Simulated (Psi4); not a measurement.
**CH6ClNSi (SMILES C[SiH](N)Cl): TPSSh/6-31G(d) (spherical functions)**

What is the energy change on altering one bond length of CH6ClNSi at TPSSh/6-31G* (spherical functions)? 

The results are computed with Psi4 1.11.

4 further runs of the same task are left out: 3 that didn't finish, 1 set aside as unsound or not needed.

### 1 The molecule

The species is CH6ClNSi (10 atoms), meant as a singlet with charge 0. As SMILES, `C[SiH](N)Cl`. The coordinates come from a PBE0-D4/def2-TZVP relaxation. This is one conformer, not always the lowest.

Bond lengths: C1–Si2 1.853 Å, Si2–N3 1.706 Å, Si2–Cl4 2.081 Å, C1–H5 1.092 Å, C1–H6 1.092 Å, C1–H7 1.093 Å, Si2–H8 1.480 Å, N3–H9 1.008 Å, N3–H10 1.008 Å. Some angles: C1–Si2–N3 110.0°, C1–Si2–Cl4 106.9°, N3–Si2–Cl4 113.8°, C1–Si2–H8 113.9°, N3–Si2–H8 107.4°, Cl4–Si2–H8 105.0°, Si2–C1–H5 110.6°, Si2–C1–H6 110.4°, Si2–C1–H7 110.6°, Si2–N3–H9 120.0°.

### 2 A single-point energy at TPSSh/6-31G(d) (spherical functions)

The input, job.inp:

```
memory 2200 mb

molecule {
  0 1
  C     -1.74667386     1.81470400    -0.81182634
  Si    -0.10506877    -1.20488938    -0.13870590
  N      2.26918313    -0.71658415     1.98572421
  Cl     1.12419807    -2.63144363    -3.59199142
  H     -3.25032893     1.52973330    -2.19510587
  H     -2.56908267     2.58835787     0.91651717
  H     -0.42877886     3.20176297    -1.59001556
  H     -1.76972852    -3.19269229     0.91198183
  H      3.49126902     0.72300922     1.73401269
  H      3.14204763    -2.20852292     2.78507836
  units au
  symmetry c1
  no_reorient
  no_com
}

set basis 6-31G*
set puream true
set e_convergence 1e-09
set d_convergence 1e-08
set scf_type pk
set dft_radial_points 99
set dft_spherical_points 590

E, wfn = energy("tpssh", return_wfn=True)
oeprop(wfn, "WIBERG_LOWDIN_INDICES", "MAYER_INDICES", "MULLIKEN_CHARGES", title="TPSSH")
print_variables()
```

Command:

```console
$ psi4 -n 1 job.inp job.out
```

job.out:

```text
[...]
  Running in c1 symmetry.
[...]
  Nuclear repulsion =  222.145996778772087
[...]
  Multiplicity = 1
[...]
  Nalpha       = 25
  Nbeta        = 25
[...]
    Number of basis functions: 76
[...]
   @RKS iter   1:  -845.84215813750620   -4.96010e-02   1.21531e-02 DIIS/ADIIS
[...]
   @RKS iter  12:  -846.24815164343158   -1.70530e-12   1.85220e-09 DIIS
[...]
    Orbital Energies [Eh]
    ---------------------
    Doubly Occupied:
       1A   -101.339037     2A    -66.018223     3A    -14.251029
       4A    -10.107910     5A     -9.346830     6A     -7.092937
       7A     -7.087171     8A     -7.087020     9A     -5.245026
      10A     -3.594614    11A     -3.591949    12A     -3.590709
      13A     -0.842917    14A     -0.781995    15A     -0.687546
      16A     -0.506472    17A     -0.484475    18A     -0.412104
      19A     -0.403493    20A     -0.377432    21A     -0.350378
      22A     -0.335857    23A     -0.296259    24A     -0.281183
      25A     -0.252206
[...]
  @RKS Final Energy:  -846.24815164343158
   => Energetics <=
    Nuclear Repulsion Energy =            222.1459967787720871
    One-Electron Energy =               -1608.6922636099934607
    Two-Electron Energy =                 598.0315889408326484
    DFT Exchange-Correlation Energy =     -57.7334737530428015
    Empirical Dispersion Energy =           0.0000000000000000
    VV10 Nonlocal Energy =                  0.0000000000000000
    Total Energy =                       -846.2481516434315836
[...]
 Multipole Moments:
 ------------------------------------------------------------------------------------
     Multipole            Electronic (a.u.)      Nuclear  (a.u.)        Total (a.u.)
 ------------------------------------------------------------------------------------
 L = 1.  Multiply by 2.5417464519 to convert [e a0] to [Debye]
 Dipole X            :        -21.4452081           21.6600408            0.2148328
 Dipole Y            :         53.6325743          -53.0892099            0.5433644
 Dipole Z            :         52.1477798          -51.4141567            0.7336231
 Magnitude           :                                                    0.9378704
[...]
  Mulliken Charges: (a.u.)
   Center  Symbol    Alpha    Beta     Spin     Total
       1     C     3.36053  3.36053  0.00000 -0.72106
       2    SI     6.63808  6.63808  0.00000  0.72384
       3     N     3.93549  3.93549  0.00000 -0.87099
       4    CL     8.65887  8.65887  0.00000 -0.31774
       5     H     0.40121  0.40121  0.00000  0.19759
       6     H     0.40351  0.40351  0.00000  0.19299
       7     H     0.40577  0.40577  0.00000  0.18846
       8     H     0.54350  0.54350  0.00000 -0.08701
       9     H     0.32775  0.32775  0.00000  0.34451
      10     H     0.32529  0.32529  0.00000  0.34942
[...]
```

It took 30 s on 1 thread of Intel Xeon 6975P-C (Granite Rapids), shared host; peak memory 1.6 GiB.

### 3 The distorted shape: energy and gradient at TPSSh/6-31G(d) (spherical functions)

The input, input.inp:

```
memory 2200 mb

molecule {
  0 1
  C
  Si 1 r2
  N 2 r3 1 a3
  Cl 2 r4 3 a4 1 d4
  H 1 r5 2 a5 3 d5
  H 1 r6 5 a6 2 d6
  H 1 r7 5 a7 6 d7
  H 2 r8 3 a8 1 d8
  H 3 r9 2 a9 8 d9
  H 3 r10 9 a10 2 d10

  r2 = 1.853322
  r3 = 1.705619
  a3 = 109.95816
  r4 = 2.3937
  a4 = 113.79106
  d4 = 119.85454
  r5 = 1.091652
  a5 = 110.57459
  d5 = 179.02835
  r6 = 1.092475
  a6 = 108.83053
  d6 = -121.4514
  r7 = 1.093024
  a7 = 107.77048
  d7 = -117.51857
  r8 = 1.48041
  a8 = 107.3628
  d8 = -124.47089
  r9 = 1.008118
  a9 = 119.99564
  d9 = -172.26504
  r10 = 1.007765
  a10 = 110.69773
  d10 = 146.08013
  symmetry c1
  no_reorient
  no_com
}

set basis 6-31G*
set reference rks
set puream true
set e_convergence 1e-09
set d_convergence 1e-08
set scf_type pk
set dft_radial_points 99
set dft_spherical_points 590

result, w = gradient("tpssh", return_wfn=True)
oeprop(w, "DIPOLE", "WIBERG_LOWDIN_INDICES", "LOWDIN_CHARGES", title="TPSSH")
```

Command:

```console
$ psi4 -i input.inp -o input.out -n 1
```

input.out, cut to the lines that bear on the results:

```text
[...]
  Running in c1 symmetry.
[...]
  Nuclear repulsion =  210.288829173151669
[...]
  Multiplicity = 1
[...]
  Nalpha       = 25
  Nbeta        = 25
[...]
    Number of basis functions: 76
[...]
   @RKS iter   1:  -845.83723333670650   -2.31018e-01   1.20088e-02 ADIIS/DIIS
[...]
   @RKS iter  12:  -846.23315551082169   -2.38742e-12   2.62595e-09 DIIS
[...]
  @RKS Final Energy:  -846.23315551082169
   => Energetics <=
    Nuclear Repulsion Energy =            210.2888291731516688
    One-Electron Energy =               -1584.9732073286027116
    Two-Electron Energy =                 586.1158282671564166
    DFT Exchange-Correlation Energy =     -57.6646056225271408
    Empirical Dispersion Energy =           0.0000000000000000
    VV10 Nonlocal Energy =                  0.0000000000000000
    Total Energy =                       -846.2331555108216889
[...]
  -Total Gradient:
     Atom            X                  Y                   Z
    ------   -----------------  -----------------  -----------------
       1        0.005212204965    -0.002709606282     0.002668933577
       2        0.025700853110    -0.024354959810    -0.014426745823
       3       -0.001672541607    -0.001458623751     0.000818289455
       4       -0.036184848368     0.023716585864     0.013648759816
       5        0.000191108657    -0.001650199111     0.001571875445
       6       -0.002214215335     0.001123244908    -0.000353382713
       7        0.001252061054     0.000648034436     0.001812127287
       8        0.004202812461    -0.001092238875    -0.001353232665
       9        0.004369683563     0.004421997545     0.002245356875
      10       -0.000844410037     0.001353895211    -0.006630448173
[...]
 Multipole Moments:
 ------------------------------------------------------------------------------------
     Multipole            Electronic (a.u.)      Nuclear  (a.u.)        Total (a.u.)
 ------------------------------------------------------------------------------------
 L = 1.  Multiply by 2.5417464519 to convert [e a0] to [Debye]
 Dipole X            :         -4.8011667            5.6425211            0.8413544
 Dipole Y            :          4.0058123           -5.2644615           -1.2586492
 Dipole Z            :          4.5617628           -5.0027563           -0.4409935
 Magnitude           :                                                    1.5768800
[...]
```

It took 37 s on 1 thread of Intel Xeon 6975P-C (Granite Rapids), shared host; peak memory 1.5 GiB.

### 4 What came out

Level: TPSSh/6-31G* (spherical functions).

| quantity | value |
| --- | --- |
| first shape: total energy | -846.24815 Eh |
| first shape: dipole moment | 2.38 D |
| first shape: HOMO energy | -6.86 eV |
| first shape: LUMO energy | 1.15 eV |
| first shape: HOMO–LUMO gap | 8.01 eV |
| distorted shape: total energy | -846.23316 Eh |
| distorted shape: dipole moment | 4.01 D |
| distorted shape: HOMO energy | -7.05 eV |
| distorted shape: LUMO energy | -0.32 eV |
| distorted shape: HOMO–LUMO gap | 6.74 eV |
| distorted shape: largest force on an atom | 2.333 eV/Å |
| energy change with the Si2–Cl4 bond stretched from 2.081 to 2.394 Å | 0.408 eV |

**Reading.** With the Si2–Cl4 bond stretched from 2.081 to 2.394 Å the energy rises by 0.41 eV (9.4 kcal/mol). The first shape isn't relaxed at this level, so the change isn't measured from a minimum.
